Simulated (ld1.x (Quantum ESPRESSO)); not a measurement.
# An ultrasoft potential for Pt, from input to tests

Do these settings give a usable potential? It is generated, then checked for transferability, scattering, ghosts and hardness.

The numbers are computed with ld1.x (Quantum ESPRESSO) 7.5 (PBE, scalar-relativistic, spin-unpolarised reference atom).

## 1. Starting point

The settings as typed:

```json
{
 "element": "platinum (Pt, Z = 78)",
 "type": "ultrasoft",
 "frozen core": "[Xe] 4f14",
 "valence charge": "10",
 "reference configuration": "5d9 6s1 6p0",
 "partial waves": "6s (bound): rcut 2.60, rcutus 2.75 bohr; 6s channel at 4.05 Ry: rcut 2.60, rcutus 2.75 bohr; 6p (bound, empty): rcut 3.60, rcutus 3.90 bohr; 6p channel at 0.25 Ry: rcut 3.60, rcutus 3.90 bohr; 5d (bound): rcut 1.50, rcutus 1.80 bohr; 5d channel at 1.75 Ry: rcut 1.50, rcutus 1.80 bohr",
 "local potential": "all-electron potential smoothed inside 2.95 bohr (lloc = -1)",
 "core correction": "Bessel-smoothed model core, default radius (core density twice the valence density)",
 "augmentation charge": "built from norm-conserving waves at rcut, not smoothed further"
}
```

The outer shells as boxes (Hund's rule for the drawing; the calculation is spin-unpolarised):

```
[Xe] core
4f [↑↓][↑↓][↑↓][↑↓][↑↓][↑↓][↑↓]
5d [↑↓][↑↓][↑↓][↑↓][↑ ]
6s [↑ ]
6p [  ][  ][  ]
```

## 2. Generation

The input, Pt.in:

```
 &input
   title='Pt', zed=78., rel=1, dft='PBE', iswitch=3,
   config='[Xe] 4f14 5d9 6s1 6p0',
   nld=3, rlderiv=4.25, eminld=-2.0, emaxld=5.0, deld=0.02
 /
 &inputp
   pseudotype=3, tm=.true., lloc=-1, rcloc=2.95,
   nlcc=.true., new_core_ps=.true.,
   file_pseudopw='Pt.UPF', file_wfcaegen='ae.wfc', file_wfcncgen='nc.wfc', file_beta='beta', file_chi='chi', file_wfcusgen='us.wfc'
 /
6
6S  1  0   1.00   0.00  2.60  2.75  0.0
6S  1  0   0.00   4.05  2.60  2.75  0.0
6P  2  1   0.00   0.00  3.60  3.90  0.0
6P  2  1   0.00   0.25  3.60  3.90  0.0
5D  3  2   9.00   0.00  1.50  1.80  0.0
5D  3  2   0.00   1.75  1.50  1.80  0.0
 &test
   configts(1)='5d9 6s1 6p0'
 /
```

Launch:

```sh
$ ld1.x < Pt.in > Pt.out
```

Output in Pt.out (without the banner and most projector matrices):

```text
     Program LD1 v.7.5
     --------------------------- All-electron run ----------------------------

     Pt
     scalar relativistic calculation

     atomic number is 78.00
     dft =PBE   lsd =0 sic =0 latt =0  beta=0.20 tr2=1.0E-14
     Exchange-correlation= PBE
                           (   1   4   3   4   0   0   0)
     mesh =1277 r(mesh) =  98.81913 a.u. xmin = -7.00 dx = 0.01250
     1 Ry =  13.60569312 eV, c = 137.03599908

     n l     nl                  e(Ry)          e(Ha)          e(eV)
     1 0     1S 1( 2.00)     -5765.1789     -2882.5894    -78439.2542
     2 0     2S 1( 2.00)     -1012.7710      -506.3855    -13779.4512
     2 1     2P 1( 6.00)      -877.5779      -438.7889    -11940.0552
     3 0     3S 1( 2.00)      -237.8928      -118.9464     -3236.6959
     3 1     3P 1( 6.00)      -198.5305       -99.2653     -2701.1453
     4 0     4S 1( 2.00)       -51.1201       -25.5601      -695.5248
     4 1     4P 1( 6.00)       -38.2145       -19.1072      -519.9347
     3 2     3D 1(10.00)      -155.8883       -77.9441     -2120.9682
     5 0     5S 1( 2.00)        -7.4835        -3.7418      -101.8186
     5 1     5P 1( 6.00)        -4.1173        -2.0586       -56.0182
     4 2     4D 1(10.00)       -22.5518       -11.2759      -306.8335
     4 3     4F 1(14.00)        -5.1506        -2.5753       -70.0775
     5 2     5D 1( 9.00)        -0.4514        -0.2257        -6.1410
     6 0     6S 1( 1.00)        -0.4159        -0.2080        -5.6590
     6 1     6P 1( 0.00)        -0.0618        -0.0309        -0.8404

     final scf error:  8.4E-15 reached in  33 iterations

     Etot =  -36827.040744 Ry,  -18413.520372 Ha, -501057.414987 eV

     Ekin =   41083.472486 Ry,   20541.736243 Ha,  558969.119073 eV
     Encl =  -91527.342179 Ry,  -45763.671089 Ha,-1245292.930048 eV
     Eh   =   14325.193858 Ry,    7162.596929 Ha,  194904.191556 eV
     Exc  =    -708.364909 Ry,    -354.182454 Ha,   -9637.795568 eV

     normalization and overlap integrals

     s(1S/1S) =  1.000000  <r> =   0.0171  <r2> =    0.0004  r(max) =   0.0106
     s(2S/2S) =  1.000000  <r> =   0.0723  <r2> =    0.0062  r(max) =   0.0612
     s(2P/2P) =  1.000000  <r> =   0.0652  <r2> =    0.0052  r(max) =   0.0507
     s(3S/3S) =  1.000000  <r> =   0.1871  <r2> =    0.0400  r(max) =   0.1726
     s(3P/3P) =  1.000000  <r> =   0.1882  <r2> =    0.0411  r(max) =   0.1726
     s(4S/4S) =  1.000000  <r> =   0.4150  <r2> =    0.1944  r(max) =   0.3890
     s(4P/4P) =  1.000000  <r> =   0.4419  <r2> =    0.2219  r(max) =   0.4089
     s(3D/3D) =  1.000000  <r> =   0.1704  <r2> =    0.0340  r(max) =   0.1396
     s(5S/5S) =  1.000000  <r> =   0.9525  <r2> =    1.0184  r(max) =   0.8657
     s(5P/5P) =  1.000000  <r> =   1.1047  <r2> =    1.3824  r(max) =   0.9810
     s(4D/4D) =  1.000000  <r> =   0.4682  <r2> =    0.2534  r(max) =   0.4193
     s(4F/4F) =  1.000000  <r> =   0.5162  <r2> =    0.3247  r(max) =   0.3842
     s(5D/5D) =  1.000000  <r> =   1.6991  <r2> =    3.5189  r(max) =   1.2596
     s(6S/6S) =  1.000000  <r> =   2.9330  <r2> =    9.9362  r(max) =   2.3828
     s(6P/6P) =  1.000000  <r> =   5.0579  <r2> =   31.0052  r(max) =   3.6906

     ------------------------ End of All-electron run ------------------------

     --------------------- Generating US pseudopotential ---------------------

      Generating local potential from pseudized AE potential:
      Matching radius rcloc =   2.9500

      Local pseudo, rcloc= 2.984 Estimated cut-off energy=     2.82 Ry

      Computing core charge for nlcc:

       r > 1.10 : true rho core
      Core charge pseudized with two Bessel functions
      Integrated core pseudo-charge :  18.70

      Wfc   6S  rcut= 2.568  Using Troullier-Martins method
      Wfc-us  6S rcutus= 2.768  Estimated cut-off energy=     6.09 Ry

      Wfc   6S  rcut= 2.568  Using Troullier-Martins method
      Wfc-us  6S rcutus= 2.768  Estimated cut-off energy=    15.30 Ry

      Wfc   6P  rcut= 3.645  Using Troullier-Martins method
      Wfc-us  6P rcutus= 3.929  Estimated cut-off energy=     4.88 Ry

      Wfc   6P  rcut= 3.645  Using Troullier-Martins method
      Wfc-us  6P rcutus= 3.929  Estimated cut-off energy=     5.67 Ry

      Wfc   5D  rcut= 1.482  Using Troullier-Martins method
      Wfc-us  5D rcutus= 1.810  Estimated cut-off energy=    35.20 Ry

      Wfc   5D  rcut= 1.482  Using Troullier-Martins method
      Wfc-us  5D rcutus= 1.810  Estimated cut-off energy=    51.44 Ry

     ------------------- End of pseudopotential generation -------------------

     [... the all-electron block is printed once more ...]


     Computing logarithmic derivative in   4.26124
     Computing logarithmic derivative in   4.26124
     Computing the partial wave expansion
     R is outside the sphere for l=    0 j= 0.00
     R is outside the sphere for l=    0 j= 0.00
     R is outside the sphere for l=    1 j= 0.00
     R is outside the sphere for l=    1 j= 0.00
     R is outside the sphere for l=    2 j= 0.00
     R is outside the sphere for l=    2 j= 0.00

     ---------------------- Testing the pseudopotential ----------------------

     Pt
     scalar relativistic calculation

     atomic number is 78.00   valence charge is 10.00
     dft =PBE   lsd =0 sic =0 latt =0  beta=0.20 tr2=1.0E-14
     mesh =1277 r(mesh) =  98.81913 xmin = -7.00 dx = 0.01250

     n l     nl             e AE (Ry)        e PS (Ry)    De AE-PS (Ry)
     3 2     5D   1( 9.00)       -0.45135       -0.45135        0.00000
     1 0     6S   1( 1.00)       -0.41593       -0.41593        0.00000
     2 1     6P   1( 0.00)       -0.06177       -0.06177        0.00000

     eps = 7.4E-16  iter =  3

     Etot =  -36827.040744 Ry,  -18413.520372 Ha, -501057.414987 eV
     Etotps =   -94.691216 Ry,     -47.345608 Ha,   -1288.339630 eV

     Ekin =      36.006565 Ry,      18.003282 Ha,     489.894271 eV
     Encl =    -106.128196 Ry,     -53.064098 Ha,   -1443.947662 eV
     Ehrt =      50.392640 Ry,      25.196320 Ha,     685.626795 eV
     Ecxc =     -54.370532 Ry,     -27.185266 Ha,    -739.748777 eV
     (Ecc =     -41.293619 Ry,     -20.646809 Ha,    -561.828306 eV)
     Epseu=     -20.591693 Ry,     -10.295847 Ha,    -280.164258 eV

     ---------------------- End of pseudopotential test ----------------------
```

It took 3 s on 1 thread of Intel Xeon Platinum 8488C, shared host. This counts the later configuration tests of the new file too.

All-electron and pseudo partial waves u(r) = r·R(r), from the program's wave files:

```tsv
r (bohr)	6p AE	6p PS	5d AE	5d PS
0.195	-0.0235	0.0050	0.0054	0.0122
0.390	0.0918	0.0197	-0.3786	0.0878
0.585	-0.0597	0.0432	0.0301	0.2498
0.780	-0.1604	0.0744	0.4728	0.4657
0.975	-0.1559	0.1115	0.7302	0.6677
1.170	-0.0887	0.1528	0.8278	0.7940
1.365	0.0015	0.1961	0.8279	0.8234
1.560	0.0925	0.2396	0.7786	0.7804
1.755	0.1746	0.2815	0.7083	0.7083
1.950	0.2444	0.3202	0.6324	0.6324
2.145	0.3018	0.3547	0.5586	0.5586
2.340	0.3479	0.3842	0.4902	0.4902
2.535	0.3840	0.4084	0.4284	0.4284
2.730	0.4114	0.4273	0.3736	0.3736
2.925	0.4315	0.4413	0.3253	0.3253
3.120	0.4456	0.4511	0.2830	0.2830
3.315	0.4546	0.4572	0.2461	0.2461
3.510	0.4594	0.4603	0.2139	0.2139
3.705	0.4607	0.4608	0.1860	0.1860
3.900	0.4592	0.4592	0.1618	0.1618
4.095	0.4554	0.4554	0.1408	0.1408
4.290	0.4497	0.4497	0.1225	0.1225
4.485	0.4425	0.4425	0.1067	0.1067
4.680	0.4340	0.4340	0.0929	0.0929
4.875	0.4244	0.4244	0.0810	0.0810
5.070	0.4140	0.4140	0.0706	0.0706
```

(Part 1 of 2 ends here.)
